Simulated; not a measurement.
# LuScO3: a trial structure relaxed, part 3 of 3

Where does this trial cell of LuScO3 go when cell and atoms are let free?

DFT PBE, scalar-relativistic, plane waves, PAW.

## Step 4: Full relaxation

The end of the coarse run is made exact in the group found at a tolerance of 0.06 Å and reduced to its primitive cell.

input.yaml

```yaml
crystal:
  lattice:
    - [3.996686426, 0.0, 0.0]
    - [0.0, 3.996686426, 0.0]
    - [0.0, 0.0, 3.996686426]
  atoms:
    - { symbol: Lu, position: [0.0, 0.0, 0.0] }
    - { symbol: Sc, position: [0.5, 0.5, 0.5] }
    - { symbol: O, position: [0.0, 0.5, 0.5] }
    - { symbol: O, position: [0.5, 0.5, 0.0] }
    - { symbol: O, position: [0.5, 0.0, 0.5] }
basis:
  ecutwfc: 420
kpoints:
  mp_grid: { grid: [8, 8, 8] }
hamiltonian:
  xc: pbe
scf:
  occupations: { method: gaussian, width: 0.02 }
output:
  forces: true
  stress: true
  eigenvalues: true
  write_density: true
  write_potential: true
  elf: true
  volumetric_format: npy
relax:
  adjacent_minimum: "off"
  f_tol: 0.01
  max_steps: 80
  cell: { stress_tol: 0.05 }
```

The run is started by

```sh
> dft run input.yaml --threads 1 --pin off --max-ram 2560MiB --backend cpu --events-out ev --progress --plain --runs-dir out
```

The program printed, shortened:

```text
Warning: RAYON_NUM_THREADS=1 ignored (pool sized by the plan → 1); use --threads N
[...]
Pseudopotentials: kind: paw
Pseudopotential: Lu, paw, valence charge 25, recommended cutoff 420 eV (normal), Lu.paw
Pseudopotential: Sc, paw, valence charge 11, recommended cutoff 420 eV (normal), Sc.paw
Pseudopotential: O, paw, valence charge 6, recommended cutoff 420 eV (normal), O.paw
Functional definition: PBE
[...]
Crystal: 5 atoms, lattice volume = 63.841 Å³
[...]
  cell:  # Å, volume = 63.8411 Å³
    - [3.996686426, 0.0, 0.0]
    - [0.0, 3.996686426, 0.0]
    - [0.0, 0.0, 3.996686426]
  atoms:
    - { symbol: Lu, position: [0.0, 0.0, 0.0] }
    - { symbol: Sc, position: [0.49999999999999994, 0.49999999999999994, 0.49999999999999994] }
    - { symbol: O, position: [0.0, 0.49999999999999994, 0.49999999999999994] }
    - { symbol: O, position: [0.49999999999999994, 0.49999999999999994, 0.0] }
    - { symbol: O, position: [0.49999999999999994, 0.0, 0.49999999999999994] }
```

Wall time 16 s (1 thread of Arm Neoverse V1, shared host); peak memory 0.39 GiB.

Relaxation path:

```csv
step,energy from step 1 (eV/cell),largest force component (eV/Å),pressure (GPa),volume (Å³)
1,0.0000,0.0000,0.00,63.84
2,0.0000,0.0000,0.00,63.84
```

Step 1 is the start. Step 2 repeats the geometry before it on a plane-wave basis chosen anew for that cell, so its energy need not be comparable with the rows above.

|  | before | after | change |
| --- | --- | --- | --- |
| a (Å) | 3.997 | 3.997 | 0.0 % |
| b (Å) | 3.997 | 3.997 | 0.0 % |
| c (Å) | 3.997 | 3.997 | 0.0 % |
| volume (Å³/atom) | 12.77 | 12.77 | 0.0 % |
| shortest distance (Å) | 1.998 | 1.998 | 0.0 % |
| space group (0.01 Å) | Pm-3m | Pm-3m | same |

The run keeps the 48 symmetry operations of the start, so it could not have lowered the symmetry.

Density in a lattice plane of the grid's cell (edges 4.00 and 4.00 Å, at 0.500 of the third edge), which holds Sc and O.

Ten even steps from ' ' (0.04 e/Å³) to '@' (7.66 e/Å³):
```
                ..--++%%@@%%++--..              
                ..::--++**++--::..              
                  ....::::::....                
                      ......                    
                                                
                      ......                    
::::....          ..::--==--::..          ....::
++==--::..      ..--++######++--..      ..::--==
%%%%**--..    ..::++##@@@@@@##++::..    ..--**%%
@@@@##==::..  ..--++%%@@@@@@%%++--..  ..::==##@@
%%%%**--..    ..::++##@@@@@@##++::..    ..--**%%
++==--::..      ..--++######++--..      ..::--==
::::....          ..::--==--::..          ....::
                      ......                    
                                                
                      ......                    
                  ....::::::....                
                ..::--++**++--::..              
                ..--++%%@@%%++--..              
                ..--**%%@@%%**--..              
```
Columns run along the first of these edges and rows up along the second, over one cell in 24 and 20 even steps from the bottom left corner. Atoms in the plane (fractional): Sc at (0.50, 0.50), O at (0.00, 0.50), O at (0.50, 0.00).

ELF in the same plane.

Ten even steps from ' ' (0.00) to '@' (0.86):
```
      ..::==**%%@@@@%%**++**%%@@@@%%**==::..    
        ..::++##%%@@@@@@%%@@@@@@%%##++::..      
......  ....--++##%%@@@@@@@@@@%%##++--....  ....
==--::....  ..::==++**********++==::..  ....::--
****++==::..      ..............      ..::==++**
%%%%%%##==::    ..::--==++==--::..    ::==##%%%%
@@@@@@%%##==....--**##%%%%%%##**--....==##%%@@@@
%%%%@@@@%%++..::**%%%%######%%%%**::..++%%@@@@%%
==**%%@@%%++..==##%%**--..--**%%##==..++%%@@%%**
::==##@@%%**..==####++..  ..++####==..**%%@@##==
==**%%@@%%++..==##%%**--..--**%%##==..++%%@@%%**
%%%%@@@@%%++..::**%%%%######%%%%**::..++%%@@@@%%
@@@@@@%%##==....--**##%%%%%%##**--....==##%%@@@@
%%%%%%##==::    ..::--==++==--::..    ::==##%%%%
****++==::..      ..............      ..::==++**
==--::....  ..::==++**********++==::..  ....::--
......  ....--++##%%@@@@@@@@@@%%##++--....  ....
        ..::++##%%@@@@@@%%@@@@@@%%##++::..      
      ..::==**%%@@@@%%**++**%%@@@@%%**==::..    
      ..::==**%%@@%%##==::==##%%@@%%**==::..    
```
Columns run along the first of these edges and rows up along the second, over one cell in 24 and 20 even steps from the bottom left corner. Atoms in the plane (fractional): Sc at (0.50, 0.50), O at (0.00, 0.50), O at (0.50, 0.00).

Both are smooth fields of the valence electrons: close to the nuclei they are not physical.

Outside the cores ELF peaks at 0.86 in the shell around O, 0.6 Å from O.

## Step 5: Changing settings: basis.precision f64, eigensolver.kind davidson, accuracy medium, ecutwfc left out

Changes to input.yaml since step 4:

```diff
@@ -12,3 +12,3 @@
 basis:
-  ecutwfc: 420
+  precision: f64
 kpoints:
@@ -19,14 +19,7 @@
   occupations: { method: gaussian, width: 0.02 }
+  eigensolver: { kind: davidson }
 output:
   forces: true
+  eigenvalues: true
   stress: true
-  eigenvalues: true
-  write_density: true
-  write_potential: true
-  elf: true
-  volumetric_format: npy
-relax:
-  adjacent_minimum: "off"
-  f_tol: 0.01
-  max_steps: 80
-  cell: { stress_tol: 0.05 }
+accuracy: medium
```

The run is started by

```sh
> dft run input.yaml --threads 1 --pin off --max-ram 2560MiB --backend cpu --events-out ev --progress --plain --runs-dir out
```

The program printed, shortened:

```text
Warning: RAYON_NUM_THREADS=1 ignored (pool sized by the plan → 1); use --threads N
[...]
[... 5 set-up lines as earlier in the session ...]
[...]
Crystal: 5 atoms, lattice volume = 63.841 Å³
[...]
  atom   2  Sc    -0.00000000     0.00000000    -0.00000000
  atom   3  O      0.00000000     0.00000000     0.00000000
  atom   4  O      0.00000000     0.00000000    -0.00000000
  atom   5  O      0.00000000    -0.00000000     0.00000000
[...]
--- Stress (GPa, compression-positive) ---
       -0.001280       0.000000       0.000000
        0.000000      -0.001280       0.000000
       -0.000000      -0.000000      -0.001280
  P = ⅓ Tr σ = -0.0013 GPa (-0.013 kbar)
--- Band table (eV; the first three rows and the last of 35) ---
[...]
```

Run time: 7.4 s. Hardware: 1 thread of Arm Neoverse V1, shared host; peak memory 0.36 GiB.

| run | ending | energy change | pressure (GPa) | gap (eV) | force (eV/Å) | cycles | time |
| --- | --- | --- | --- | --- | --- | --- | --- |
| step 4 | converged | 0 | 0.0 | 2.20 | 0.00 | - | 16 s |
| variant | converged | 0.0 meV/atom | 0.0 | 2.20 | 0.00 | 7 | 7.4 s |

The changed arithmetic precision and solver doesn't alter the result here (within 0.5 meV/atom).

## Step 6: What came out

This closing draws on all 3 parts. Changes of volume or cell count from the first structure of part 1.

```
                                                              quantity                                                                      value
                                symmetry at the end (tolerance 0.02 Å)                                                space group Pm-3m (No. 221)
                                                     conventional cell  a = 3.997 Å, b = 3.997 Å, c = 3.997 Å, α = 90.00°, β = 90.00°, γ = 90.00°
                                                                volume                                                              12.77 Å³/atom
energy over the elements (uncorrected; H, N, O, F and Cl as molecules)                                                              -2.89 eV/atom
                                                       gap on the mesh                                                                    2.20 eV
```

**Reading.** The symmetry goes from space group Pmmm (No. 47) to space group Pm-3m (No. 221), and the volume per atom grows by 2.4 % from the first guess. A negative formation energy is needed for stability but isn't enough; other structures and compounds were not set against it here. No finished test with a distortion of lower symmetry is shown, so the end may be a saddle point. These runs have no spin-orbit coupling; with Lu it would split and shift bands.
